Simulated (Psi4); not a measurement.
# wB97M-V/def2-SVP (density fitting with def2-universal-jkfit, sweep point 3) run of GeSe (Germanium monoselenide)

Aim: the vertical ionisation energy of GeSe (Germanium monoselenide) at wB97M-V/def2-SVP (density fitting with def2-universal-jkfit, sweep point 3), from 2 runs. 

The calculation is run with Psi4 1.11.

4 further runs of the same task are left out: 2 for a known fault of the program, 2 set aside as unsound or not needed.

## 1. The structure to begin with

GeSe: 2 atoms, total charge 0, spin state singlet. As SMILES, `[Ge-]#[Se+]`. The bond length is the measured one.

Bond lengths: Ge1–Se2 2.135 Å.

## 2. A single-point energy at wB97M-V/def2-SVP (density fitting with def2-universal-jkfit, sweep point 3)

Input file run.py:

```python
import psi4

psi4.set_memory(1600000000)
psi4.set_num_threads(1)
psi4.core.set_output_file('psi4.out', False)

m = psi4.geometry("""
0 1
Ge     0.000000     0.000000     0.000000
Se     0.000000     0.000000     2.134629
symmetry c1
""")

psi4.set_options({
    'puream': True,
    'scf_type': 'df',
    'dft_radial_points': 99,
    'dft_spherical_points': 590,
    'df_basis_scf': 'def2-universal-jkfit',
})

energy_value, wavefunction = psi4.energy("wb97m-v/def2-SVP", molecule=m, return_wfn=True)
print(f'total energy {energy_value:.8f} hartree = {energy_value * 27.211386:.5f} eV')
for k, v in sorted(psi4.core.scalar_variables().items()):
    print(f'{k:45s} {v:18.10f}')
```

Launch:

```sh
$ python run.py
```

psi4.out:

```text
[...]
  Running in c1 symmetry.
[...]
  Nuclear repulsion =  269.716566770600423
[...]
  Multiplicity = 1
[...]
  Nalpha       = 33
  Nbeta        = 33
[...]
    Number of basis functions: 64
[...]
   @DF-RKS iter   1: -4476.30138391226865   -4.85464e+00   4.32328e-02 ADIIS/DIIS
[...]
   @DF-RKS iter   9: -4477.79691524795726   -4.45552e-08   9.48773e-07 DIIS
[...]
    Orbital Energies [Eh]
    ---------------------
    Doubly Occupied:
       1A   -454.456239     2A   -399.333187     3A    -58.335532
       4A    -52.278855     5A    -52.278855     6A    -52.278672
       7A    -50.082722     8A    -44.501728     9A    -44.501728
      10A    -44.499394    11A     -7.990833    12A     -6.429329
      13A     -5.893218    14A     -5.892273    15A     -5.892273
      16A     -4.567879    17A     -4.567879    18A     -4.560589
      19A     -2.215093    20A     -2.213937    21A     -2.213937
      22A     -2.213003    23A     -2.213002    24A     -1.361539
      25A     -1.361537    26A     -1.356945    27A     -1.356281
      28A     -1.356281    29A     -0.799118    30A     -0.554441
      31A     -0.355658    32A     -0.350017    33A     -0.350017
[...]
  @DF-RKS Final Energy: -4477.79691524795726
   => Energetics <=
    Nuclear Repulsion Energy =            269.7165667706004228
    One-Electron Energy =               -6776.0662007495539001
    Two-Electron Energy =                2160.9351737995307303
    DFT Exchange-Correlation Energy =    -132.6589082592274451
    Empirical Dispersion Energy =           0.0000000000000000
    VV10 Nonlocal Energy =                  0.2764531906919602
    Total Energy =                      -4477.7969152479581680
[...]
 Multipole Moments:
 ------------------------------------------------------------------------------------
     Multipole            Electronic (a.u.)      Nuclear  (a.u.)        Total (a.u.)
 ------------------------------------------------------------------------------------
 L = 1.  Multiply by 2.5417464519 to convert [e a0] to [Debye]
 Dipole X            :          0.0000000            0.0000000            0.0000000
 Dipole Y            :         -0.0000000            0.0000000           -0.0000000
 Dipole Z            :          0.4265532           -1.1539755           -0.7274223
 Magnitude           :                                                    0.7274223
[...]
```

On the terminal:

```text
total energy -4477.79691525 hartree = -121847.06029 eV
CURRENT ENERGY                                  -4477.7969152480
CURRENT REFERENCE ENERGY                        -4477.7969152480
DD SOLVATION ENERGY                                 0.0000000000
DFT FUNCTIONAL TOTAL ENERGY                     -4477.7969152480
DFT TOTAL ENERGY                                -4477.7969152480
DFT VV10 ENERGY                                     0.2764531907
DFT XC ENERGY                                    -132.6589082592
GRID ELECTRONS ALPHA                               32.9999992594
GRID ELECTRONS BETA                                32.9999992594
GRID ELECTRONS TOTAL                               65.9999985188
NUCLEAR REPULSION ENERGY                          269.7165667706
ONE-ELECTRON ENERGY                             -6776.0662007496
PCM POLARIZATION ENERGY                             0.0000000000
PE ENERGY                                           0.0000000000
SCF ITERATION ENERGY                            -4477.7969152480
SCF ITERATIONS                                      9.0000000000
SCF TOTAL ENERGY                                -4477.7969152480
TWO-ELECTRON ENERGY                              2160.9351737995
XC GRID RADIAL POINTS                              99.0000000000
XC GRID SPHERICAL POINTS                          590.0000000000
XC GRID TOTAL POINTS                           105506.0000000000
```

It took 15 s on 1 thread of AMD EPYC 7R43 (Zen 3), shared host; peak memory 0.63 GiB.

## 3. The doublet cation, same level

Input file gese.py:

```python
import psi4

psi4.set_memory(1600000000)
psi4.set_num_threads(1)
psi4.core.set_output_file('gese.out', False)

m = psi4.geometry("""
1 2
Ge     0.000000     0.000000     0.000000
Se     0.000000     0.000000     2.134629
symmetry c1
""")

options = {'basis': 'def2-SVP', 'reference': 'uks', 'puream': True, 'scf_type': 'df', 'dft_radial_points': 99, 'dft_spherical_points': 590, 'df_basis_scf': 'def2-universal-jkfit', 'maxiter': 150}
psi4.set_options(options)

e, wfn = psi4.energy('WB97M-V', molecule=m, return_wfn=True)
print('E =', round(e, 9))
```

Launch:

```sh
$ python gese.py
```

gese.out:

```text
[...]
  Running in c1 symmetry.
[...]
  Nuclear repulsion =  269.716566770600423
[...]
  Multiplicity = 2
[...]
  Nalpha       = 33
  Nbeta        = 32
[...]
    Number of basis functions: 64
[...]
   @DF-UKS iter   1: -4476.06071529813289   -4.61397e+00   4.24942e-02 ADIIS/DIIS
[...]
   @DF-UKS iter  11: -4477.44113215256857   -6.92107e-08   4.53000e-07 DIIS
[...]
   @S^2 Observed:                7.529347089E-01
[...]
    Orbital Energies [Eh]
    ---------------------
    Alpha Occupied:
       1A   -454.747250     2A   -399.599698     3A    -58.626069
       4A    -52.573201     5A    -52.568431     6A    -52.568161
       7A    -50.348803     8A    -44.768438     9A    -44.767266
      10A    -44.765268    11A     -8.282720    12A     -6.696220
      13A     -6.193989    14A     -6.181516    15A     -6.178574
      16A     -4.836784    17A     -4.832867    18A     -4.826783
      19A     -2.513311    20A     -2.510804    21A     -2.508141
      22A     -2.499383    23A     -2.498958    24A     -1.628995
      25A     -1.628463    26A     -1.624597    27A     -1.622942
      28A     -1.621160    29A     -1.095387    30A     -0.817546
      31A     -0.649800    32A     -0.616805    33A     -0.607849
[...]
  @DF-UKS Final Energy: -4477.44113215256857
   => Energetics <=
    Nuclear Repulsion Energy =            269.7165667706004228
    One-Electron Energy =               -6757.7861073983140159
    Two-Electron Energy =                2142.9067639186382621
    DFT Exchange-Correlation Energy =    -132.5527420691560394
    Empirical Dispersion Energy =           0.0000000000000000
    VV10 Nonlocal Energy =                  0.2743866256622708
    Total Energy =                      -4477.4411321525694802
[...]
 Multipole Moments:
 ------------------------------------------------------------------------------------
     Multipole            Electronic (a.u.)      Nuclear  (a.u.)        Total (a.u.)
 ------------------------------------------------------------------------------------
 L = 1.  Multiply by 2.5417464519 to convert [e a0] to [Debye]
 Dipole X            :          0.0000003            0.0000000            0.0000003
 Dipole Y            :          0.0000003            0.0000000            0.0000003
 Dipole Z            :          0.4240939           -1.1539755           -0.7298816
 Magnitude           :                                                    0.7298816
[...]
```

Standard output:

```text
E = -4477.441132153
```

It took 21 s on 1 thread of AMD EPYC 7R43 (Zen 3), shared host; peak memory 0.63 GiB.

## 4. What came out

At wB97M-V/def2-SVP (density fitting with def2-universal-jkfit, sweep point 3):

| quantity | value |
| --- | --- |
| singlet GeSe: total energy | -4477.79692 Eh |
| singlet GeSe: dipole moment | 1.85 D |
| singlet GeSe: HOMO energy | -9.52 eV |
| singlet GeSe: LUMO energy | -0.44 eV |
| singlet GeSe: HOMO–LUMO gap | 9.09 eV |
| doublet cation: total energy | -4477.44113 Eh |
| doublet cation: HOMO energy (highest over α and β) | -16.36 eV |
| doublet cation: LUMO energy (lowest over α and β) | -9.89 eV |
| doublet cation: ⟨S²⟩ | 0.753 |
| vertical ionisation energy (to the doublet cation) | 9.681 eV |

**Reading.** Removing an electron at fixed nuclei costs 9.68 eV (223 kcal/mol). −ε(HOMO) before ionisation, 9.52 eV, is 0.16 eV below this ionisation energy.
